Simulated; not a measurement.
**GdIn3 (AuCu3 type): the equilibrium volume**

Aim: the volume at which the pressure of GdIn3 (AuCu3 type) vanishes. The cell was built by placing the elements on the sites of a structure type; the runs don't test whether it is the stable form.

Method: DFT PBE, scalar-relativistic, plane waves, PAW.

1 further run of the same task is left out (it didn't finish). Runs told in other sessions of the task aren't counted.

### Step 1. The system as given

The structure is cubic, space group Pm-3m (No. 221). Conventional cell: a = 4.656 Å, b = 4.656 Å, c = 4.656 Å, α = 90.00°, β = 90.00°, γ = 90.00°. Gd (site symmetry m-3m) is surrounded by 12 In at 3.29 Å. In (site symmetry 4/mmm) is surrounded by 4 Gd at 3.29 Å and 8 In at 3.29 Å.

As a file:

```
CELL_PARAMETERS angstrom
4.65609 0.00000 0.00000
0.00000 4.65609 0.00000
0.00000 0.00000 4.65609
ATOMIC_POSITIONS crystal
Gd 0.00000 0.00000 0.00000
In 0.00000 0.50000 0.50000
In 0.50000 0.50000 0.00000
In 0.50000 0.00000 0.50000
```

Starting moments: Gd 7.00 μB.

### Step 2. The first run

The input, input.yaml:

```yaml
crystal:
  lattice:
    - [4.656087145, 0.0, 0.0]
    - [0.0, 4.656087145, 0.0]
    - [0.0, 0.0, 4.656087145]
  atoms:
    - { symbol: Gd, position: [0.0, 0.0, 0.0], spin: 7.0 }
    - { symbol: In, position: [0.0, 0.5, 0.5] }
    - { symbol: In, position: [0.5, 0.5, 0.0] }
    - { symbol: In, position: [0.5, 0.0, 0.5] }
basis:
  ecutwfc: 420
  ecutrho_ratio: 4
kpoints:
  mp_grid: { grid: [8, 8, 8] }
hamiltonian:
  xc: pbe
scf:
  occupations: { method: gaussian, width: 0.05 }
output:
  forces: true
  stress: true
  eigenvalues: true
  populations: true
magnetization:
  spin_polarized: true
```

The run is started by

```bash
$ dft run input.yaml --threads 2 --pin off --max-ram 2662MiB --backend cpu --events-out ev --progress --plain --runs-dir out
```

What it wrote (excerpt; [...] marks lines left out):

```text
Warning: RAYON_NUM_THREADS=2 ignored (pool sized by the plan → 2); use --threads N
Gd: projections on atomic orbitals take those of the free atom [Kr 4d10] 4f7 5s2 5p6 5d1 6s2, of charge +0.00 (hamiltonian.pseudopotentials.projection_atoms); the dataset's partial waves leave at most 2.5e-4 of an orbital's norm unspanned inside its sphere
[...]
Pseudopotentials: kind: paw
Pseudopotential: Gd, paw, valence charge 18, recommended cutoff 420 eV (normal), Gd.paw
Pseudopotential: In, paw, valence charge 13, recommended cutoff 420 eV (normal), In.paw
Functional definition: PBE
[...]
Crystal: 4 atoms, lattice volume = 100.940 Å³
Basis set: ecut = 420 eV, 1935 PW (Γ), exchange–correlation on 64×64×64 points (8 copies of the dense FFT grid, shifted against one another)
Bands: 39, of which v1, the nominal top of the filled ones, is band 29 counted from 1 (28 counted from 0)
Symmetry: 48 space group operations
Space group: Pm-3m (ITA 221), of the structure as read, at distance tolerance 4.7e-5 Å
Magnetic group: BNS 221.92 (UNI 1594), of the structure as read, at distance tolerance 4.7e-5 Å
k-points: 35 of 512
[...]
Starting moments: Σ|m| = 7 μB on 1 of 4 sites
[...]
SCF iter   1: F=—  HF=-26128.513714 eV  |F-HF|=—  |Δ(HF+E_count)|=         —  Δρ=2.09e-2 (↑2.09e-2 ↓1.89e-2)  dr2=3.85e0  dr2_m=4.65e-2  M=6.810 μB ∫|m|=7.032 μB  β_m=0.30  ethr=3.10e-3  ⟨swp⟩=6.4  Hψ=10611  notcnv=0  defer=2
[...]
spin=Collinear: Kerker preconditioning applied to the charge; magnetization (m = ρ↑ − ρ↓) channel mixes plain (no charge-response kernel on spin).
[...]
SCF iter  11: F=-26127.528569 eV  HF=-26127.528569 eV  |F-HF|=2.48e-8  |Δ(HF+E_count)|=   2.07e-8  Δρ=4.82e-6 (↑5.01e-7 ↓4.82e-6)  dr2=2.44e-8  dr2_m=5.72e-9  M=7.001 μB ∫|m|=7.161 μB  ethr=6.34e-11  ⟨swp⟩=8.7  Hψ=11855  notcnv=0
[...]
SCF converged after 11 iterations
Magnetization: 7.0010 μB (32.0005 up, 24.9995 down)
Absolute magnetization: 7.1582 μB (∫|ρ↑−ρ↓|, with the PAW one-centre terms)
Spin contamination: 0.0639 ħ² per cell (⟨S²⟩ above its minimum at these occupations)
Per-site moments (μB) at R_I (Å): [(6.990556941890995, 1.3580947025353174), (-0.015889457631848396, 1.3580947025353174), (-0.01588945763184786, 1.3580947025353174), (-0.015889457631848774, 1.3580947025353174)]
Free energy (F): -26127.528569 eV
[...]
E sigma→0 (E₀):  -26127.526891 eV
Entropy (-TS):   -0.003355 eV (-0.839 meV/atom)
Fermi energy:    12.168464 eV
[...]
--- Forces (eV/Å), atoms counted from 1 ---
  atom   1  Gd    -0.00000000    -0.00000000    -0.00000000
  atom   2  In     0.00000000    -0.00000000     0.00000000
  atom   3  In     0.00000000     0.00000000     0.00000000
  atom   4  In    -0.00000000    -0.00000000     0.00000000
[...]
--- Stress (GPa, compression-positive) ---
        0.697084       0.000000       0.000000
        0.000000       0.697084       0.000000
        0.000000       0.000000       0.697084
  P = ⅓ Tr σ = 0.6971 GPa (6.971 kbar)
--- Band table (eV; the first three rows and the last of 70) ---
[...]
--- Löwdin populations: 4 sites ---
  site symbol       q [e]    m [muB]
     0     Gd     17.7896     7.1125
     1     In     13.0507    -0.0357
     2     In     13.0507    -0.0357
     3     In     13.0507    -0.0357
  spilling = 0.001022 (of n_electrons = 57.000000)
```

Wall time 10 s (2 threads of Arm Neoverse V2, shared host); peak memory 0.53 GiB.

In short: volume 25.235 Å³/atom, pressure 0.70 GPa, metallic, spin moments in the atoms' spheres Gd 6.99 μB.

### Step 3. Next volume: 25.352 Å³/atom

Changes to input.yaml since step 2:

```diff
@@ -2,7 +2,7 @@
   lattice:
-    - [4.656087145, 0.0, 0.0]
-    - [0.0, 4.656087145, 0.0]
-    - [0.0, 0.0, 4.656087145]
+    - [4.6632886322, 0.0, 0.0]
+    - [0.0, 4.6632886322, 0.0]
+    - [0.0, 0.0, 4.6632886322]
   atoms:
-    - { symbol: Gd, position: [0.0, 0.0, 0.0], spin: 7.0 }
+    - { symbol: Gd, position: [0.0, 0.0, 0.0], spin: 7.69 }
     - { symbol: In, position: [0.0, 0.5, 0.5] }
```

The run is started by

```bash
$ dft run input.yaml --threads 2 --pin off --max-ram 2662MiB --backend cpu --events-out ev --progress --plain --runs-dir out
```

What it wrote:

```text
Warning: RAYON_NUM_THREADS=2 ignored (pool sized by the plan → 2); use --threads N
Gd: projections on atomic orbitals take those of the free atom [Kr 4d10] 4f7 5s2 5p6 5d1 6s2, of charge +0.00 (hamiltonian.pseudopotentials.projection_atoms); the dataset's partial waves leave at most 2.5e-4 of an orbital's norm unspanned inside its sphere
Engine: dft, aarch64-unknown-linux-gnu
Pseudopotentials: kind: paw
Pseudopotential: Gd, paw, valence charge 18, recommended cutoff 420 eV (normal), Gd.paw
Pseudopotential: In, paw, valence charge 13, recommended cutoff 420 eV (normal), In.paw
Functional definition: PBE
  parameter kappa = 0.804
  parameter beta = 0.06672455060314922
  exchange = pbe_x(kappa = kappa, mu = beta*pi^2/3)
  correlation = pbe_c(beta = beta)
Crystal: 4 atoms, lattice volume = 101.409 Å³
Basis set: ecut = 420 eV, 1935 PW (Γ), exchange–correlation on 64×64×64 points (8 copies of the dense FFT grid, shifted against one another)
Bands: 39, of which v1, the nominal top of the filled ones, is band 29 counted from 1 (28 counted from 0)
Symmetry: 48 space group operations
Space group: Pm-3m (ITA 221), of the structure as read, at distance tolerance 4.7e-5 Å
Magnetic group: BNS 221.92 (UNI 1594), of the structure as read, at distance tolerance 4.7e-5 Å
k-points: 35 of 512
Non-local potential: Gd, projectors of the file, l = 0: 3, l = 1: 2, l = 2: 2, l = 3: 3
Non-local potential: In, projectors of the file, l = 0: 2, l = 1: 2, l = 2: 2, l = 3: 2
PAW form: soft (Blöchl's): semilocal exchange-correlation on the pseudo side does not see the compensation charge
PAW one-centre angular grid: Gd, 590 points (default); XC on 64 Gauss nodes
PAW one-centre angular grid: In, 590 points (default); XC on 64 Gauss nodes
Initial density: superposition of atomic densities (chi_scale 0.1, normalization cell, long waves kept (reshape's long-wave potential 0.00 eV rms))
Starting moments: Σ|m| = 7.69 μB on 1 of 4 sites
Initial wavefunctions: pseudopotential atomic-orbital guess
Functional: x = pbe(κ = 0.804, μ = 0.2195149727645171), c = pbe(β = 0.06672455060314922)
SCF iter   1: F=—  HF=-26128.483056 eV  |F-HF|=—  |Δ(HF+E_count)|=         —  Δρ=2.02e-2 (↑2.02e-2 ↓1.96e-2)  dr2=3.84e0  dr2_m=4.79e-2  M=6.890 μB ∫|m|=7.105 μB  β_m=0.30  ethr=3.10e-3  ⟨swp⟩=6.6  Hψ=10682  notcnv=0
Mixer restart at iter 1: flushing history
preconditioner: auto → Kerker (q_TF=auto, 2.479 Å⁻¹)  [metal: Δε(μ)=0.020 eV  Ē_g=12.681 eV  σ=0.050 eV  W_gap=0.22  n_scr=26 (ndim 8)  ℏωp=27.3 eV  f_vac=0.000  D(μ)=3.37/eV (n_scr^D=26)]
spin=Collinear: Kerker preconditioning applied to the charge; magnetization (m = ρ↑ − ρ↓) channel mixes plain (no charge-response kernel on spin).
SCF iter   2: F=—  HF=-26127.856778 eV  |F-HF|=—  |Δ(HF+E_count)|=   6.26e-1  Δρ=1.52e-2 (↑1.30e-2 ↓1.52e-2)  dr2=1.78e0  dr2_m=3.29e-2  M=6.865 μB ∫|m|=7.079 μB  β_m=0.53  ethr=3.10e-3  ⟨swp⟩=2.5  Hψ=3956  notcnv=0  defer=184
SCF iter   3: F=—  HF=-26127.495707 eV  |F-HF|=—  |Δ(HF+E_count)|=   3.61e-1  Δρ=6.95e-3 (↑6.12e-3 ↓6.95e-3)  dr2=2.04e-1  dr2_m=1.90e-2  M=6.892 μB ∫|m|=7.060 μB  β_m=0.57  ethr=3.10e-3  ⟨swp⟩=3.2  Hψ=5122  notcnv=0  defer=181
SCF iter   4: F=—  HF=-26127.474069 eV  |F-HF|=—  |Δ(HF+E_count)|=   2.16e-2  Δρ=5.79e-3 (↑1.69e-3 ↓5.79e-3)  dr2=4.69e-2  dr2_m=7.89e-3  M=6.922 μB ∫|m|=7.083 μB  β_m=0.76  ethr=3.57e-4  ⟨swp⟩=2.9  Hψ=4031  notcnv=0  defer=188
SCF iter   5: F=—  HF=-26127.529542 eV  |F-HF|=—  |Δ(HF+E_count)|=   5.55e-2  Δρ=2.80e-3 (↑9.49e-4 ↓2.80e-3)  dr2=1.88e-2  dr2_m=2.07e-3  M=6.986 μB ∫|m|=7.135 μB  β_m=0.88  ethr=8.22e-5  ⟨swp⟩=2.7  Hψ=5791  notcnv=0  defer=199
SCF iter   6: F=—  HF=-26127.529119 eV  |F-HF|=—  |Δ(HF+E_count)|=   4.23e-4  Δρ=4.82e-4 (↑2.51e-4 ↓4.82e-4)  dr2=3.04e-4  dr2_m=3.32e-5  M=7.019 μB ∫|m|=7.170 μB  β_m=0.94  ethr=3.30e-5  ⟨swp⟩=2.5  Hψ=5495  notcnv=0  defer=196
SCF iter   7: F=—  HF=-26127.530224 eV  |F-HF|=—  |Δ(HF+E_count)|=   1.11e-3  Δρ=8.15e-5 (↑8.15e-5 ↓8.12e-5)  dr2=3.82e-5  dr2_m=6.06e-7  M=7.010 μB ∫|m|=7.163 μB  β_m=0.97  ethr=5.33e-7  ⟨swp⟩=2.0  Hψ=5160  notcnv=0  defer=196
SCF iter   8: F=—  HF=-26127.530246 eV  |F-HF|=—  |Δ(HF+E_count)|=   2.16e-5  Δρ=2.87e-5 (↑2.29e-5 ↓2.87e-5)  dr2=5.00e-6  dr2_m=8.35e-8  M=7.007 μB ∫|m|=7.162 μB  β_m=0.99  ethr=6.71e-8  ⟨swp⟩=2.0  Hψ=3639  notcnv=0  defer=196
SCF iter   9: F=—  HF=-26127.530245 eV  |F-HF|=—  |Δ(HF+E_count)|=   8.33e-7  Δρ=1.04e-5 (↑9.12e-6 ↓1.04e-5)  dr2=5.66e-7  dr2_m=3.49e-8  M=7.007 μB ∫|m|=7.162 μB  β_m=0.99  ethr=8.77e-9  ⟨swp⟩=2.0  Hψ=4677  notcnv=0  defer=196
SCF iter  10: F=—  HF=-26127.530245 eV  |F-HF|=—  |Δ(HF+E_count)|=   1.20e-7  Δρ=3.13e-6 (↑1.95e-6 ↓3.13e-6)  dr2=3.02e-8  dr2_m=1.23e-9  M=7.007 μB ∫|m|=7.162 μB  β_m=1.00  ethr=9.93e-10  ⟨swp⟩=2.3  Hψ=3836  notcnv=0  defer=196
SCF iter  11: F=-26127.530245 eV  HF=-26127.530245 eV  |F-HF|=1.80e-8  |Δ(HF+E_count)|=   1.32e-8  Δρ=4.09e-6 (↑5.32e-7 ↓4.09e-6)  dr2=1.80e-8  dr2_m=4.09e-9  M=7.007 μB ∫|m|=7.162 μB  ethr=5.30e-11  ⟨swp⟩=8.5  Hψ=11482  notcnv=0
SCF 1 converged in 11 iterations: F = -26127.530245 eV  dr2 = 1.80e-8
SCF converged after 11 iterations
Magnetization: 7.0073 μB (32.0036 up, 24.9964 down)
Absolute magnetization: 7.1593 μB (∫|ρ↑−ρ↓|, with the PAW one-centre terms)
Spin contamination: 0.0621 ħ² per cell (⟨S²⟩ above its minimum at these occupations)
Per-site moments (μB) at R_I (Å): [(6.992347691988293, 1.3601952434642381), (-0.01513775199084337, 1.3601952434642381), (-0.015137751990843473, 1.3601952434642381), (-0.015137751990842862, 1.3601952434642381)]
Free energy (F): -26127.530245 eV
Harris-Foulkes:  -26127.530245 eV  (|F-HF|=1.80e-8)
Internal energy: -26127.526857 eV  (E = F + TS)
E sigma→0 (E₀):  -26127.528551 eV
Entropy (-TS):   -0.003389 eV (-0.847 meV/atom)
Fermi energy:    12.097080 eV
--- Per-component energies (eV) ---
  E_band       = -31.151382
  E_kinetic    = 1130.572813
  E_local      = -5091.105183  (includes V_loc(G=0)·N_el)
  E_nonlocal   = 1388.592684
  E_hartree    = 2050.882011
  E_xc         = -881.567628
  E_vxc        = -553.858231  (∫ρ·V_xc dr)
  E_paw        = -18909.924337  (= ΣΔE_a)
  E_vpaw       = -1007.123534  (= ΣTr[D̂ρ^β])
  E_aug_tail   = 0.000078  (compensation charges beyond the density's cutoff)
  E_ewald      = -5814.977294
  E_smearing   = -0.003389  (= −TS)
  E_closure    = 0.000000  (closes the sum)
  Σ components = -26127.530245   (vs F -26127.530245, Δ=0.00e0)
--- Forces (eV/Å), atoms counted from 1 ---
  atom   1  Gd    -0.00000000     0.00000000     0.00000000
  atom   2  In     0.00000000     0.00000000     0.00000000
  atom   3  In     0.00000000    -0.00000000     0.00000000
  atom   4  In     0.00000000    -0.00000000     0.00000000
  max |Σ_I F_I| component: 1.05e-28 eV/Å
--- Stress (GPa, compression-positive) ---
        0.445656       0.000000       0.000000
        0.000000       0.445656       0.000000
        0.000000       0.000000       0.445656
  P = ⅓ Tr σ = 0.4457 GPa (4.457 kbar)
--- Band table (eV; the first three rows and the last of 70) ---
  k-point 0 ↑: bands = ["-33.0366", "-10.4850", "-10.4850", "-10.4850", "-2.5794", "-2.5778", "-2.5778", "-2.5778", "-2.3995", "-2.3995", "-2.2732", "-2.2732", "-2.2732", "-2.1900", "-2.1900", "-2.0412", "-2.0228", "-2.0228", "-2.0228", "3.0655", "7.4987", "7.4987", "7.4987", "7.5000", "7.5000", "7.5000", "7.5090", "9.2175", "9.2175", "10.7814", "10.7814", "10.7814", "14.0194", "14.0194", "14.0194", "14.8367", "15.5767", "15.5767", "16.1154"]
  k-point 1 ↑: bands = ["-33.0365", "-10.4912", "-10.4854", "-10.4854", "-2.5735", "-2.5645", "-2.5590", "-2.5590", "-2.3949", "-2.3863", "-2.2774", "-2.2703", "-2.2703", "-2.2004", "-2.1897", "-2.0514", "-2.0451", "-2.0451", "-2.0228", "3.1917", "7.4921", "7.4944", "7.5002", "7.5002", "7.5029", "7.5029", "7.5090", "8.5113", "9.3211", "10.7801", "10.7801", "11.2863", "13.8243", "13.8243", "14.0273", "14.3205", "15.1895", "15.8206", "16.5490"]
  k-point 2 ↑: bands = ["-33.0362", "-10.5062", "-10.4863", "-10.4863", "-2.5628", "-2.5239", "-2.5051", "-2.5051", "-2.3832", "-2.3502", "-2.2881", "-2.2638", "-2.2638", "-2.2308", "-2.1893", "-2.1067", "-2.1067", "-2.0798", "-2.0227", "3.5647", "7.2478", "7.4821", "7.5023", "7.5023", "7.5091", "7.5116", "7.5116", "7.5595", "9.6299", "10.7544", "10.7544", "12.0755", "12.9827", "13.6206", "13.6206", "14.0469", "15.4667", "16.8019", "16.9608"]
  k-point 34 ↓: bands = ["-29.9658", "-8.2894", "-8.2894", "-8.2894", "-2.4715", "-2.4715", "-2.4715", "-2.4685", "-2.4022", "-2.4022", "-2.4022", "-2.2526", "-2.2526", "-2.2526", "-2.2250", "-2.2250", "-2.0543", "-2.0543", "-2.0543", "7.2589", "7.2589", "7.2589", "8.5746", "10.1684", "10.1684", "10.1684", "12.6444", "12.6444", "12.6444", "12.6842", "12.6842", "12.6842", "12.7562", "14.4503", "15.9190", "15.9190", "17.2933", "17.2933", "17.2933"]
--- Löwdin populations: 4 sites ---
  site symbol       q [e]    m [muB]
     0     Gd     17.7820     7.1153
     1     In     13.0533    -0.0345
     2     In     13.0533    -0.0345
     3     In     13.0533    -0.0345
  spilling = 0.001020 (of n_electrons = 57.000000)
```

It took 11 s on 2 threads of Arm Neoverse V2, shared host; peak memory 0.54 GiB.

In short: volume 25.352 Å³/atom, pressure 0.45 GPa, metallic, spin moments in the atoms' spheres Gd 6.99 μB.

(Part 1 of 2 ends here.)
